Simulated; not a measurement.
# PdPt3: one candidate of a structure search, part 3 of 4

Where does this trial cell of PdPt3 go when cell and atoms are let free?

DFT PBE, scalar-relativistic, plane waves, PAW. Earlier steps stand in the parts before.

## 4. Spin check on a coarse mesh

input.yaml

```yaml
crystal:
  lattice:
    - [5.055520516, 0.0, 0.0]
    - [0.0, 5.055520516, 0.0]
    - [0.0, 0.0, 5.055520516]
  atoms:
    - { symbol: Pd, position: [0.0, 0.0, 0.0], spin: 1.0 }
    - { symbol: Pd, position: [0.5, 0.5, 0.5], spin: 1.0 }
    - { symbol: Pt, position: [0.25, 0.0, 0.5] }
    - { symbol: Pt, position: [0.5, 0.75, 0.0] }
    - { symbol: Pt, position: [0.75, 0.0, 0.5] }
    - { symbol: Pt, position: [0.5, 0.25, 0.0] }
    - { symbol: Pt, position: [0.0, 0.5, 0.75] }
    - { symbol: Pt, position: [0.0, 0.5, 0.25] }
basis:
  ecutwfc: 420
kpoints:
  mp_grid: { grid: [4, 4, 4] }
hamiltonian:
  xc: pbe
scf:
  occupations: { method: gaussian, width: 0.1 }
  lower_state_search: "off"
output:
  forces: true
  stress: true
  eigenvalues: true
  populations: true
magnetization:
  spin_polarized: true
```

On the command line:

```sh
> dft run input.yaml --threads 1 --pin off --max-ram 2560MiB --backend cpu --events-out ev --progress --plain --runs-dir out
```

Log, cut to the lines that bear on the results:

```text
[...]
SCF converged after 16 iterations
Magnetization: 0.0001 μB (72.0000 up, 72.0000 down)
Absolute magnetization: 0.0001 μB (∫|ρ↑−ρ↓|, with the PAW one-centre terms)
Spin contamination: 0.0000 ħ² per cell (⟨S²⟩ above its minimum at these occupations)
[...]
Free energy (F): -89081.777531 eV
[...]
E sigma→0 (E₀):  -89081.734967 eV
Entropy (-TS):   -0.085127 eV (-10.641 meV/atom)
Fermi energy:    20.330215 eV
[...]
  P = ⅓ Tr σ = -0.0116 GPa (-0.116 kbar)
--- Band table (eV; the first three rows and the last of 20) ---
[...]
--- Löwdin populations: 8 sites ---
  site symbol       q [e]    m [muB]
     0     Pd     17.2205     0.0000
     1     Pd     17.2205     0.0000
     2     Pt     18.0437     0.0000
     3     Pt     18.0437     0.0000
     4     Pt     18.0437     0.0000
     5     Pt     18.0437     0.0000
     6     Pt     18.0437     0.0000
     7     Pt     18.0437     0.0000
  spilling = 0.009006 (of n_electrons = 144.000000)
```

Wall time 23 s (1 thread of Intel Xeon Platinum 8259CL at 2.50GHz (Skylake/Cascade Lake), shared host); peak memory 0.56 GiB.

Per atom:

```
atom  Löwdin electrons
 Pd1             17.22
 Pd2             17.22
 Pt3             18.04
 Pt4             18.04
 Pt5             18.04
 Pt6             18.04
 Pt7             18.04
 Pt8             18.04
```

The Löwdin counts miss 1.30 of the 144 electrons, which the atomic orbitals do not span, so they are no charges.

The same cell is solved with trial moments on Pd. The largest site moment that stays is 0.00 μB and the cell's total 0.00 μB. The workflow keeps spin only above 0.25 μB on a site, so the next run goes without spin.

## 5. Relaxation on the finer mesh

The end of the coarse run is made exact in the group found at a tolerance of 0.06 Å and reduced to its primitive cell.

input.yaml

```yaml
crystal:
  lattice:
    - [5.055520516, 0.0, 0.0]
    - [0.0, 5.055520516, 0.0]
    - [0.0, 0.0, 5.055520516]
  atoms:
    - { symbol: Pd, position: [0.0, 0.0, 0.0] }
    - { symbol: Pd, position: [0.5, 0.5, 0.5] }
    - { symbol: Pt, position: [0.25, 0.0, 0.5] }
    - { symbol: Pt, position: [0.5, 0.75, 0.0] }
    - { symbol: Pt, position: [0.75, 0.0, 0.5] }
    - { symbol: Pt, position: [0.5, 0.25, 0.0] }
    - { symbol: Pt, position: [0.0, 0.5, 0.75] }
    - { symbol: Pt, position: [0.0, 0.5, 0.25] }
basis:
  ecutwfc: 420
kpoints:
  mp_grid: { grid: [8, 8, 8] }
hamiltonian:
  xc: pbe
scf:
  occupations: { method: gaussian, width: 0.1 }
output:
  forces: true
  stress: true
  eigenvalues: true
relax:
  adjacent_minimum: "off"
  f_tol: 0.01
  max_steps: 80
  cell: { stress_tol: 0.05 }
```

On the command line:

```sh
> dft run input.yaml --threads 1 --pin off --max-ram 2560MiB --backend cpu --events-out ev --progress --plain --runs-dir out
```

Log:

```text
Warning: RAYON_NUM_THREADS=1 ignored (pool sized by the plan → 1); use --threads N
[... 9 set-up lines as earlier in the session ...]
Crystal: 8 atoms, lattice volume = 129.210 Å³
Basis set: ecut = 420 eV, 2517 PW (Γ), exchange–correlation on 72×72×72 points (8 copies of the dense FFT grid, shifted against one another)
Bands: 87, of which v1, the nominal top of the filled ones, is band 72 counted from 1 (71 counted from 0)
[... 2 set-up lines as earlier in the session ...]
k-points: 35 of 512
[... 8 set-up lines as earlier in the session ...]
SCF iter   1: F=—  HF=-89081.938219 eV  |F-HF|=—  |Δ(HF+E_count)|=         —  Δρ=9.41e-3  dr2=2.48e-2  ethr=1.77e-3  ⟨swp⟩=5.3  Hψ=10761  notcnv=0  defer=105
preconditioner: auto → Kerker (q_TF=auto, 2.778 Å⁻¹)  [metal: Δε(μ)=0.008 eV  Ē_g=8.194 eV  σ=0.100 eV  W_gap=0.04  n_scr=32 (ndim 8)  ℏωp=29.2 eV  f_vac=0.000  D(μ)=15.18/eV (n_scr^D=202)]
SCF iter   2: F=—  HF=-89081.937066 eV  |F-HF|=—  |Δ(HF+E_count)|=   1.15e-3  Δρ=4.92e-3  dr2=6.93e-3  ethr=1.72e-5  ⟨swp⟩=1.5  Hψ=3615  notcnv=0  defer=106
SCF iter   3: F=—  HF=-89081.936607 eV  |F-HF|=—  |Δ(HF+E_count)|=   4.59e-4  Δρ=3.82e-4  dr2=1.75e-4  ethr=4.81e-6  ⟨swp⟩=1.0  Hψ=2794  notcnv=0  defer=106
SCF iter   4: F=—  HF=-89081.936581 eV  |F-HF|=—  |Δ(HF+E_count)|=   2.61e-5  Δρ=1.45e-4  dr2=2.30e-5  ethr=1.22e-7  ⟨swp⟩=1.2  Hψ=2915  notcnv=0  defer=106
SCF iter   5: F=—  HF=-89081.936595 eV  |F-HF|=—  |Δ(HF+E_count)|=   1.39e-5  Δρ=3.02e-5  dr2=8.90e-7  ethr=1.60e-8  ⟨swp⟩=2.4  Hψ=4271  notcnv=0  defer=106
SCF iter   6: F=-89081.936595 eV  HF=-89081.936595 eV  |F-HF|=5.01e-9  |Δ(HF+E_count)|=   1.83e-7  Δρ=6.74e-6  dr2=3.40e-8  ethr=6.94e-11  ⟨swp⟩=8.4  Hψ=12024  notcnv=0
SCF 1 converged in 6 iterations: F = -89081.936595 eV  dr2 = 3.40e-8
relax step   1: F+E_penalty+E_count = -89081.93659525 eV  Δ(F+E_penalty+E_count) = +0.000e0 eV  max|allowed force component| = 3.578e-17 eV/Å  Δτ_max = 0.0000 Å  P = -0.432 GPa  Ω = 129.210 Å³  (6 SCF iters, dr2 threshold 1.00e-7 eV, accepted)
Crystal: 8 atoms, lattice volume = 128.450 Å³
[... 2 set-up lines as earlier in the session ...]
iter 1 solved again at ethr=5.41e-7 eV; its pass at ethr=3.10e-3 eV (dr2=7.79e-4 eV) is discarded
SCF iter   1: F=—  HF=-89081.936150 eV  |F-HF|=—  |Δ(HF+E_count)|=         —  Δρ=6.62e-4  dr2=8.71e-4  ethr=5.41e-7  ⟨swp⟩=2.0  Hψ=11970  notcnv=0
preconditioner: auto → Kerker (q_TF=auto, 2.781 Å⁻¹)  [metal: Δε(μ)=0.007 eV  Ē_g=8.240 eV  σ=0.100 eV  W_gap=0.04  n_scr=32 (ndim 8)  ℏωp=29.3 eV  f_vac=0.000  D(μ)=15.15/eV (n_scr^D=202)]
SCF iter   2: F=—  HF=-89081.936073 eV  |F-HF|=—  |Δ(HF+E_count)|=   7.69e-5  Δρ=3.26e-4  dr2=2.12e-4  ethr=5.41e-7  ⟨swp⟩=1.0  Hψ=3045  notcnv=0
SCF iter   3: F=—  HF=-89081.936077 eV  |F-HF|=—  |Δ(HF+E_count)|=   3.34e-6  Δρ=7.39e-5  dr2=1.17e-5  ethr=1.47e-7  ⟨swp⟩=1.0  Hψ=3045  notcnv=0
iter 4 did not close the SCF: its close was put off for the readings that it lacked (scf_convergence_deferred on its scf_iter line)
SCF iter   4: F=-89081.936075 eV  HF=-89081.936075 eV  |F-HF|=3.69e-8  |Δ(HF+E_count)|=   1.50e-6  Δρ=1.58e-5  dr2=2.24e-7  ethr=8.11e-9  ⟨swp⟩=1.0  Hψ=3045  notcnv=0
iter 5 did not close the SCF: its close was put off for the readings that it lacked (scf_convergence_deferred on its scf_iter line)
SCF iter   5: F=-89081.936075 eV  HF=-89081.936075 eV  |F-HF|=1.03e-8  |Δ(HF+E_count)|=   1.77e-8  Δρ=3.51e-6  dr2=1.87e-8  ethr=1.55e-10  ⟨swp⟩=2.0  Hψ=4410  notcnv=0
SCF iter   6: F=-89081.936075 eV  HF=-89081.936075 eV  |F-HF|=1.60e-10  |Δ(HF+E_count)|=  5.38e-10  Δρ=7.58e-7  dr2=5.47e-10  ethr=1.30e-11  ⟨swp⟩=1.3  Hψ=6272  notcnv=0
SCF 2 converged in 6 iterations: F = -89081.936075 eV  dr2 = 5.47e-10
relax step   2: F+E_penalty+E_count = -89081.93607526 eV  Δ(F+E_penalty+E_count) = +5.200e-4 eV  max|allowed force component| = 6.343e-17 eV/Å  Δτ_max = 0.0000 Å  P = +0.797 GPa  Ω = 128.450 Å³  energy of the carried Pulay correction = +3.283e-4 eV  (6 SCF iters, dr2 threshold 4.67e-7 eV, rejected (line search))
Crystal: 8 atoms, lattice volume = 128.942 Å³
iter 1 solved again at ethr=2.21e-7 eV; its pass at ethr=3.10e-3 eV (dr2=3.18e-4 eV) is discarded
SCF iter   1: F=—  HF=-89081.937102 eV  |F-HF|=—  |Δ(HF+E_count)|=         —  Δρ=4.27e-4  dr2=3.66e-4  ethr=2.21e-7  ⟨swp⟩=2.0  Hψ=11661  notcnv=0
preconditioner: auto → Kerker (q_TF=auto, 2.779 Å⁻¹)  [metal: Δε(μ)=0.008 eV  Ē_g=8.208 eV  σ=0.100 eV  W_gap=0.05  n_scr=32 (ndim 8)  ℏωp=29.2 eV  f_vac=0.000  D(μ)=15.20/eV (n_scr^D=202)]
SCF iter   2: F=—  HF=-89081.937069 eV  |F-HF|=—  |Δ(HF+E_count)|=   3.29e-5  Δρ=2.11e-4  dr2=8.91e-5  ethr=2.21e-7  ⟨swp⟩=1.0  Hψ=3045  notcnv=0
SCF iter   3: F=—  HF=-89081.937072 eV  |F-HF|=—  |Δ(HF+E_count)|=   2.89e-6  Δρ=4.75e-5  dr2=4.84e-6  ethr=6.19e-8  ⟨swp⟩=1.0  Hψ=3045  notcnv=0
SCF iter   4: F=—  HF=-89081.937076 eV  |F-HF|=—  |Δ(HF+E_count)|=   4.78e-6  Δρ=1.03e-5  dr2=9.42e-8  ethr=3.36e-9  ⟨swp⟩=1.0  Hψ=3045  notcnv=0
SCF iter   5: F=—  HF=-89081.937076 eV  |F-HF|=—  |Δ(HF+E_count)|=   6.16e-9  Δρ=2.31e-6  dr2=8.35e-9  ethr=6.54e-11  ⟨swp⟩=2.0  Hψ=4470  notcnv=0
SCF iter   6: F=—  HF=-89081.937076 eV  |F-HF|=—  |Δ(HF+E_count)|=  2.91e-10  Δρ=5.47e-7  dr2=2.93e-10  ethr=5.80e-12  ⟨swp⟩=1.0  Hψ=3045  notcnv=0
SCF iter   7: F=-89081.937076 eV  HF=-89081.937076 eV  |F-HF|=1.46e-11  |Δ(HF+E_count)|=  1.46e-11  Δρ=9.68e-8  dr2=6.78e-12  ethr=1.00e-12  ⟨swp⟩=4.0  Hψ=9509  notcnv=0
SCF 3 converged in 7 iterations: F = -89081.937076 eV  dr2 = 6.78e-12
relax step   3: F+E_penalty+E_count = -89081.93707639 eV  Δ(F+E_penalty+E_count) = -4.811e-4 eV  max|allowed force component| = 3.578e-17 eV/Å  Δτ_max = 0.0000 Å  P = -0.004 GPa  Ω = 128.942 Å³  energy of the carried Pulay correction = +1.156e-4 eV  (7 SCF iters, accepted)
[... 1 set-up line as earlier in the session ...]
iter 1 solved again at ethr=3.18e-8 eV; its pass at ethr=3.10e-3 eV (dr2=4.58e-5 eV) is discarded
SCF iter   1: F=—  HF=-89081.936950 eV  |F-HF|=—  |Δ(HF+E_count)|=         —  Δρ=5.84e-6  dr2=8.36e-9  ethr=3.18e-8  ⟨swp⟩=3.1  Hψ=17492  notcnv=0
preconditioner: auto → Kerker (q_TF=auto, 2.779 Å⁻¹)  [metal: Δε(μ)=0.008 eV  Ē_g=8.208 eV  σ=0.100 eV  W_gap=0.05  n_scr=32 (ndim 8)  ℏωp=29.2 eV  f_vac=0.000  D(μ)=15.21/eV (n_scr^D=202)]
SCF iter   2: F=—  HF=-89081.936964 eV  |F-HF|=—  |Δ(HF+E_count)|=   1.43e-5  Δρ=2.96e-6  dr2=1.87e-9  ethr=5.81e-12  ⟨swp⟩=2.9  Hψ=6419  notcnv=0
SCF iter   3: F=—  HF=-89081.936964 eV  |F-HF|=—  |Δ(HF+E_count)|=  6.40e-10  Δρ=6.30e-7  dr2=8.11e-11  ethr=1.30e-12  ⟨swp⟩=3.0  Hψ=5502  notcnv=0
iter 4 did not close the SCF: its close was put off for the readings that it lacked (scf_convergence_deferred on its scf_iter line)
SCF iter   4: F=-89081.936964 eV  HF=-89081.936964 eV  |F-HF|=1.46e-11  |Δ(HF+E_count)|=  5.82e-11  Δρ=6.08e-8  dr2=1.39e-12  ethr=1.00e-12  ⟨swp⟩=1.0  Hψ=3045  notcnv=0
iter 5 did not close the SCF: its close was put off for the readings that it lacked (scf_convergence_deferred on its scf_iter line)
SCF iter   5: F=-89081.936964 eV  HF=-89081.936964 eV  |F-HF|=0.00e0  |Δ(HF+E_count)|=    0.00e0  Δρ=9.59e-9  dr2=7.06e-14  ethr=1.00e-12  ⟨swp⟩=1.0  Hψ=3045  notcnv=0
iter 6 did not close the SCF: its close was put off for the readings that it lacked (scf_convergence_deferred on its scf_iter line)
SCF iter   6: F=-89081.936964 eV  HF=-89081.936964 eV  |F-HF|=1.46e-11  |Δ(HF+E_count)|=  1.46e-11  Δρ=2.34e-9  dr2=7.00e-15  ethr=1.00e-12  ⟨swp⟩=1.0  Hψ=3045  notcnv=0
iter 7 did not close the SCF: its close was put off for the readings that it lacked (scf_convergence_deferred on its scf_iter line)
SCF iter   7: F=-89081.936964 eV  HF=-89081.936964 eV  |F-HF|=1.46e-11  |Δ(HF+E_count)|=  1.46e-11  Δρ=6.78e-10  dr2=6.85e-16  ethr=1.00e-12  ⟨swp⟩=1.0  Hψ=3045  notcnv=0
SCF iter   8: F=-89081.936964 eV  HF=-89081.936964 eV  |F-HF|=1.46e-11  |Δ(HF+E_count)|=  1.46e-11  Δρ=2.46e-10  dr2=5.92e-17  ethr=1.00e-12  ⟨swp⟩=1.1  Hψ=6303  notcnv=0
SCF 4 converged in 8 iterations: F = -89081.936964 eV  dr2 = 5.92e-17
relax step   4: F+E_penalty+E_count = -89081.93696442 eV  Δ(F+E_penalty+E_count) = +1.120e-4 eV  max|allowed force component| = 2.949e-17 eV/Å  Δτ_max = 0.0000 Å  P = -0.003 GPa  Ω = 128.942 Å³  stress off target by 2.74e-3 GPa  SCF on the basis re-selected at this cell (its energy is not comparable with the rows above)  (8 SCF iters)
basis re-selected at this cell: Δ(F+E_penalty+E_count) = +1.120e-4 eV, ΔP = +0.001 GPa vs the last step (what re-selecting the basis moved, of the pressure what is left beyond the Pulay correction that the steps carried, after the strain that the cell walked since its last selection, with what the two solves' SCF thresholds leave and, on support functions, any second-order correction that the steps lacked; it is no measure of the basis error at this ecutwfc). This SCF's stress stands 2.74e-3 GPa from its target on what of the cell is left free (relax.cell.stress_tol is 5.00e-2 GPa) and its largest allowed force component is 2.95e-17 eV/Å (relax.f_tol is 1.00e-2 eV/Å): within both
SCF converged after 8 iterations
Free energy (F): -89081.936964 eV
Harris-Foulkes:  -89081.936964 eV  (|F-HF|=1.46e-11)
Internal energy: -89081.860918 eV  (E = F + TS)
E sigma→0 (E₀):  -89081.898941 eV
Entropy (-TS):   -0.076046 eV (-9.506 meV/atom)
Fermi energy:    20.386110 eV
--- Per-component energies (eV) ---
  E_band       = -1289.516582
  E_kinetic    = 4848.512545
  E_local      = -13147.230891  (includes V_loc(G=0)·N_el)
  E_nonlocal   = 1638.027209
  E_hartree    = 4998.257957
  E_xc         = -1903.971331
  E_vxc        = -2234.699031  (∫ρ·V_xc dr)
  E_paw        = -64225.520104  (= ΣΔE_a)
  E_vpaw       = -2390.644030  (= ΣTr[D̂ρ^β])
  E_aug_tail   = 0.001701  (compensation charges beyond the density's cutoff)
  E_ewald      = -21289.938005
  E_smearing   = -0.076046  (= −TS)
  E_closure    = 0.000000  (closes the sum)
  Σ components = -89081.936964   (vs F -89081.936964, Δ=0.00e0)
--- Forces (eV/Å), atoms counted from 1 ---
  atom   1  Pd     0.00000000     0.00000000    -0.00000000
  atom   2  Pd     0.00000000    -0.00000000     0.00000000
  atom   3  Pt    -0.00000000    -0.00000000     0.00000000
  atom   4  Pt     0.00000000     0.00000000     0.00000000
  atom   5  Pt     0.00000000     0.00000000     0.00000000
  atom   6  Pt    -0.00000000    -0.00000000     0.00000000
  atom   7  Pt     0.00000000     0.00000000    -0.00000000
  atom   8  Pt     0.00000000     0.00000000    -0.00000000
  max |Σ_I F_I| component: 1.39e-17 eV/Å
--- Stress (GPa, compression-positive) ---
       -0.002740       0.000000       0.000000
        0.000000      -0.002740       0.000000
        0.000000       0.000000      -0.002740
  P = ⅓ Tr σ = -0.0027 GPa (-0.027 kbar)
--- Band table (eV; the first three rows and the last of 35) ---
  k-point 0: bands = ["-77.5721", "-77.5660", "-77.5660", "-77.5264", "-77.5264", "-77.5264", "-63.8326", "-63.8326", "-32.3234", "-32.3234", "-32.2862", "-31.7662", "-31.7662", "-31.7662", "-31.6781", "-31.6781", "-31.6781", "-31.6620", "-31.6620", "-31.6620", "-31.6511", "-31.6511", "-31.6511", "-31.6368", "-31.6368", "-31.6368", "-29.5551", "-29.5551", "-29.5551", "-29.5538", "-29.5538", "-29.5538", "11.5730", "13.8062", "13.8062", "15.0866", "15.1919", "15.1919", "15.1919", "15.6619", "16.2531", "16.2531", "16.2531", "16.2588", "16.2588", "16.2588", "16.6210", "16.7607", "16.7607", "17.0240", "17.0240", "17.7179", "17.7179", "17.7179", "17.7917", "17.7917", "17.7917", "18.7891", "18.7891", "18.7891", "19.0202", "19.0202", "19.0202", "19.1024", "19.1024", "19.7376", "19.7376", "20.2971", "20.2971", "20.2971", "20.5802", "20.5802", "20.5802", "22.9827", "22.9827", "22.9827", "23.2081", "23.2081", "24.8843", "27.5978", "27.5978", "28.7336", "28.9350", "28.9350", "28.9350", "29.4858", "29.4858"]
  k-point 1: bands = ["-77.5715", "-77.5662", "-77.5649", "-77.5280", "-77.5264", "-77.5264", "-63.8326", "-63.8326", "-32.3228", "-32.3117", "-32.2749", "-31.7652", "-31.7652", "-31.7621", "-31.6876", "-31.6812", "-31.6812", "-31.6702", "-31.6611", "-31.6590", "-31.6590", "-31.6508", "-31.6508", "-31.6383", "-31.6383", "-31.6378", "-29.5557", "-29.5550", "-29.5550", "-29.5543", "-29.5537", "-29.5537", "11.6925", "13.7746", "13.9302", "15.0183", "15.1315", "15.2219", "15.2219", "15.8762", "16.0156", "16.1297", "16.1297", "16.2672", "16.3448", "16.3448", "16.5884", "16.6844", "16.8788", "17.0010", "17.1346", "17.4936", "17.4936", "17.7105", "17.8719", "18.0355", "18.0355", "18.6008", "18.7643", "18.7643", "18.7839", "19.0985", "19.1161", "19.1161", "19.5499", "19.6616", "19.6788", "20.3093", "20.3093", "20.3546", "20.4895", "20.4895", "20.5952", "21.7685", "23.0261", "23.0261", "23.1624", "23.9124", "25.5421", "26.4547", "26.9647", "28.3453", "28.3453", "28.6582", "29.1591", "29.1591", "30.0991"]
  k-point 2: bands = ["-77.5703", "-77.5667", "-77.5611", "-77.5325", "-77.5264", "-77.5264", "-63.8326", "-63.8326", "-32.3208", "-32.3062", "-32.2145", "-31.7626", "-31.7626", "-31.7542", "-31.7504", "-31.6858", "-31.6858", "-31.6847", "-31.6583", "-31.6552", "-31.6552", "-31.6503", "-31.6503", "-31.6412", "-31.6412", "-31.6405", "-29.5570", "-29.5558", "-29.5547", "-29.5547", "-29.5535", "-29.5535", "12.0335", "13.6815", "14.2194", "14.8064", "15.2971", "15.2971", "15.2973", "15.6756", "15.8451", "15.9614", "15.9614", "16.2910", "16.4142", "16.4142", "16.5160", "16.7628", "17.0127", "17.0492", "17.3466", "17.4460", "17.4460", "17.6681", "18.0771", "18.0952", "18.0952", "18.2146", "18.6687", "18.6687", "18.7673", "19.0903", "19.3549", "19.3549", "19.5068", "19.5308", "19.9456", "20.2708", "20.2708", "20.4621", "20.4691", "20.4691", "20.4793", "20.6223", "23.0563", "23.0823", "23.0823", "23.9718", "25.2412", "25.9759", "27.1645", "27.2747", "27.2747", "28.9413", "29.3107", "29.3107", "30.5376"]
  k-point 34: bands = ["-77.5473", "-77.5473", "-77.5473", "-77.5473", "-77.5473", "-77.5473", "-63.8326", "-63.8326", "-31.9914", "-31.9914", "-31.9914", "-31.9914", "-31.9914", "-31.9914", "-31.7338", "-31.7338", "-31.6817", "-31.6817", "-31.6817", "-31.6817", "-31.6817", "-31.6817", "-31.6579", "-31.6579", "-31.6579", "-31.6579", "-29.5567", "-29.5567", "-29.5567", "-29.5567", "-29.5567", "-29.5567", "15.0685", "15.0685", "15.0685", "15.0685", "15.0685", "15.0685", "15.9576", "15.9576", "16.0788", "16.0788", "16.0788", "16.0788", "16.7231", "16.7231", "16.7231", "16.7231", "16.7231", "16.7231", "16.9945", "16.9945", "16.9945", "16.9945", "16.9945", "16.9945", "18.6403", "18.6403", "18.6403", "18.6403", "18.6403", "18.6403", "19.7869", "19.7869", "19.7869", "19.7869", "19.7869", "19.7869", "19.8605", "19.8605", "19.8605", "19.8605", "20.9453", "20.9453", "20.9453", "20.9453", "20.9453", "20.9453", "21.7656", "21.7656", "31.7065", "31.7065", "31.7065", "31.7065", "31.7065", "31.7065", "32.6303"]
--- Relaxed structure (3 steps of the walk, 2 accepted, 1 SCFs on fresh bases) ---
  F+E_penalty+E_count = -89081.93696442 eV   max|allowed force component| = 2.949e-17 eV/Å   (the final SCF, on the basis selected at the relaxed cell)
  cell:  # Å, volume = 128.9423 Å³
    - [5.052020449188142, -2.5679065925163143e-34, 0.0]
    - [-2.5679065925163143e-34, 5.052020449188142, 0.0]
    - [0.0, 0.0, 5.052020449188142]
  atoms:
    - { symbol: Pd, position: [-1.630719069910896e-36, 5.270384826708221e-37, -9.920724379686063e-37] }
    - { symbol: Pd, position: [0.49999999999999994, 0.49999999999999994, 0.49999999999999994] }
    - { symbol: Pt, position: [0.24999999999999997, -3.121927953232458e-35, 0.49999999999999994] }
    - { symbol: Pt, position: [0.49999999999999994, 0.75, 2.182559363530934e-36] }
    - { symbol: Pt, position: [0.75, 1.9574829291668069e-35, 0.49999999999999994] }
    - { symbol: Pt, position: [0.49999999999999994, 0.24999999999999997, 2.182559363530934e-36] }
    - { symbol: Pt, position: [-4.606936383816715e-36, 0.49999999999999994, 0.75] }
    - { symbol: Pt, position: [-4.606936383816715e-36, 0.49999999999999994, 0.24999999999999997] }
```

It took 87 s on 1 thread of Intel Xeon Platinum 8259CL at 2.50GHz (Skylake/Cascade Lake), shared host; peak memory 0.63 GiB.

The steps of the relaxation:

```csv
step,energy from step 1 (eV/cell),largest force component (eV/Å),pressure (GPa),volume (Å³)
1,0.0000,0.0000,-0.43,129.21
2,0.0005,0.0000,0.80,128.45
3,-0.0005,0.0000,0.00,128.94
4,-0.0004,0.0000,0.00,128.94
```

Step 1 is the start. Step 4 repeats the geometry before it on a plane-wave basis chosen anew for that cell, so its energy need not be comparable with the rows above. Step 2 was tried and not accepted.

|  | before | after | change |
| --- | --- | --- | --- |
| a (Å) | 5.056 | 5.052 | -0.1 % |
| b (Å) | 5.056 | 5.052 | -0.1 % |
| c (Å) | 5.056 | 5.052 | -0.1 % |
| volume (Å³/atom) | 16.15 | 16.12 | -0.2 % |
| shortest distance (Å) | 2.528 | 2.526 | -0.1 % |
| space group (0.01 Å) | Pm-3n | Pm-3n | same |

The run keeps the 48 symmetry operations of the start, so it could not have lowered the symmetry.

(Continued in part 4 of 4.)
